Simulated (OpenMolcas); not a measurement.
**SrO (SMILES [O][Sr]), step by step**

Aim: the energy (HF/ANO-R1), then the energy (CASSCF(2,2)/ANO-R1), then a single-point energy (CASPT2(2,2)/ANO-R1) of SrO. 

The results are computed with OpenMolcas 26.06.

## 1. Starting point

SrO has 2 atoms, charge 0, and is taken as a singlet. SMILES: `[O][Sr]`. The coordinates come from a PBE0-D4/def2-TZVP relaxation.

Bond lengths: O1–Sr2 1.912 Å.

## 2. The energy at HF/ANO-R1 (sfX2C, RICD fitting) (run 1)

step1.input

```
* OSr Hartree-Fock
>>> EXPORT MOLCAS_PRINT=2

&gateway
 coord
 2
 bohr
 O      0.00000000     0.00000000     0.08600144
 Sr     0.00000000     0.00000000     3.69944125
 basis=ANO-R1
 group=NoSym
 ricd

&seward

&scf
 prorbitals=0
```

Launch:

```bash
export MOLCAS_MEM=1860
pymolcas step1.input > step1.log
```

The log of the run:

```text
--- Start Module: gateway ---
[...]
--- Stop Module: gateway /rc=_RC_ALL_IS_WELL_ ---
[...]
--- Start Module: seward ---
[...]
      Basis functions           41
--- Stop Module: seward /rc=_RC_ALL_IS_WELL_ ---
[...]
--- Start Module: scf ---
[...]
       Convergence after  15 Iterations
[...]
::    Total SCF energy                              -3252.1327193551
[...]
      Total spin, S                                     0.0000000000
[...]
      Total electronic charge=   46.000000
      Total            charge=   -0.000000
[...]
      Dipole Moment (debye):
      Origin of the operator (angstrom)=    0.0000    0.0000    1.6633
                   X=  1.5168E-13               Y=  1.7642E-13               Z=  9.9751E+00           Total=  9.9751E+00
      Quadrupole Moment (debye*angstrom):
[...]
--- Stop Module: scf /rc=_RC_ALL_IS_WELL_ ---
[...]
```

Run time: 5.1 s. Hardware: 1 thread of Arm Neoverse V1, shared host; peak memory 0.17 GiB.

## 3. A single-point energy at CASSCF(2,2)/ANO-R1 (sfX2C, RICD fitting) (run 2)

step2.inp

```
&gateway
 coord
 2
 bohr
 O      0.00000000     0.00000000     0.08600144
 Sr     0.00000000     0.00000000     3.69944125
 basis
 ANO-R1
 group
 NoSym
 ricd

&seward

&rasscf
 fileorb
 $CurrDir/step1.ScfOrb
 spin
 1
 nactel
 2 0 0
 inactive
 22
 ras2
 2
 orblisting
 Nothing
 orbappear
 Compact
```

Launch:

```bash
export MOLCAS_MEM=1860
pymolcas step2.inp > step2.log
```

The log of the run:

```text
--- Start Module: gateway ---
[...]
--- Stop Module: gateway /rc=_RC_ALL_IS_WELL_ ---
[...]
--- Start Module: seward ---
[...]
      Basis functions           41
--- Stop Module: seward /rc=_RC_ALL_IS_WELL_ ---
[...]
--- Start Module: rasscf ---
[...]
      Number of active orbitals                  2
[...]
      Spin quantum number                      0.0
[...]
      Active orbitals                            2
[...]
      Number of CSFs                             3
[...]
      Number of root(s) required                 1
[...]
      Convergence after 12 iterations
[...]
      printout of CI-coefficients larger than  0.05 for root  1
      energy=   -3252.217635
      conf/sym  11     Coeff  Weight
             1  20  -0.80738 0.65186
             3  02   0.59004 0.34814
      Natural orbitals and occupation numbers for root  1
      sym 1:   1.303710   0.696290
      ************************************************************************************************************************
      *                                                    Final results                                                     *
[...]
::    RASSCF root number  1 Total energy:  -3252.21763456
[...]
      Total electronic charge=   46.000000
      Total            charge=   -0.000000
[...]
      Dipole Moment (debye):
      Origin of the operator (angstrom)=    0.0000    0.0000    1.6633
                   X=  9.0779E-13               Y=  6.9386E-13               Z=  2.9753E+00           Total=  2.9753E+00
      Quadrupole Moment (debye*angstrom):
[...]
--- Stop Module: rasscf /rc=_RC_ALL_IS_WELL_ ---
[...]
```

Wall time 5.1 s (1 thread of Arm Neoverse V1, shared host); peak memory 0.17 GiB.

## 4. The energy at CASPT2(2,2)/ANO-R1 (sfX2C, RICD fitting, ipea shift 0.25 Eh, pt2 variant SS) (run 3)

step3.input

```
* OSr CASPT2
>>> EXPORT MOLCAS_PRINT=2

&GATEWAY
  Coord
  2
  bohr
  O      0.00000000     0.00000000     0.08600144
  Sr     0.00000000     0.00000000     3.69944125
  Basis=ANO-R1
  Group=NoSym
  RICD

&SEWARD

&RASSCF
  FileOrb=$CurrDir/step2.RasOrb
  Spin=1
  Nactel=2 0 0
  Inactive=22
  Ras2=2
  OrbListing=Nothing
  OrbAppear=Compact

&CASPT2
  Imaginary=0.2
```

Launch:

```bash
export MOLCAS_MEM=1860
pymolcas step3.input > step3.log
```

The log of the run:

```text
--- Start Module: gateway ---
[...]
--- Stop Module: gateway /rc=_RC_ALL_IS_WELL_ ---
[...]
      Basis functions           41
[...]
--- Start Module: rasscf ---
[...]
      Number of active orbitals                  2
[...]
      Spin quantum number                      0.0
[...]
      Active orbitals                            2
[...]
      Number of CSFs                             3
[...]
      Number of root(s) required                 1
[...]
      Convergence after  4 iterations
[...]
      printout of CI-coefficients larger than  0.05 for root  1
      energy=   -3252.217635
      conf/sym  11     Coeff  Weight
             1  20  -0.80737 0.65185
             3  02   0.59004 0.34815
      Natural orbitals and occupation numbers for root  1
      sym 1:   1.303702   0.696298
      ************************************************************************************************************************
      *                                                    Final results                                                     *
[...]
::    RASSCF root number  1 Total energy:  -3252.21763456
[...]
      Total electronic charge=   46.000000
      Total            charge=   -0.000000
[...]
      Dipole Moment (debye):
      Origin of the operator (angstrom)=    0.0000    0.0000    1.6633
                   X=  9.0774E-13               Y=  6.9386E-13               Z=  2.9753E+00           Total=  2.9753E+00
      Quadrupole Moment (debye*angstrom):
[...]
--- Stop Module: rasscf /rc=_RC_ALL_IS_WELL_ ---
--- Start Module: caspt2 ---
[...]
      E2 (Variational):          -0.2610097358
      Total energy:           -3252.4786442985
[...]
      Reference weight:           0.92606
[...]
::    CASPT2 Root  1     Total energy:  -3252.47864430
[...]
--- Stop Module: caspt2 /rc=_RC_ALL_IS_WELL_ ---
[...]
```

Run time: 5.1 s. Hardware: 1 thread of Arm Neoverse V1, shared host; peak memory 0.16 GiB.

## 5. Outcome

| quantity | value |
| --- | --- |
| run 1, HF/ANO-R1: total energy | -3252.13272 Eh |
| run 1, HF/ANO-R1: dipole moment | 9.98 D |
| run 1, HF/ANO-R1: HOMO energy | -5.62 eV |
| run 1, HF/ANO-R1: LUMO energy | 0.49 eV |
| run 1, HF/ANO-R1: HOMO–LUMO gap | 6.11 eV |
| run 2, CASSCF(2,2)/ANO-R1: total energy | -3252.21763 Eh |
| run 2, CASSCF(2,2)/ANO-R1: dipole moment (CASSCF density) | 2.98 D |
| run 3, CASPT2(2,2)/ANO-R1: total energy | -3252.47864 Eh |
| run 3, CASPT2(2,2)/ANO-R1: dipole moment (CASSCF density) | 2.98 D |
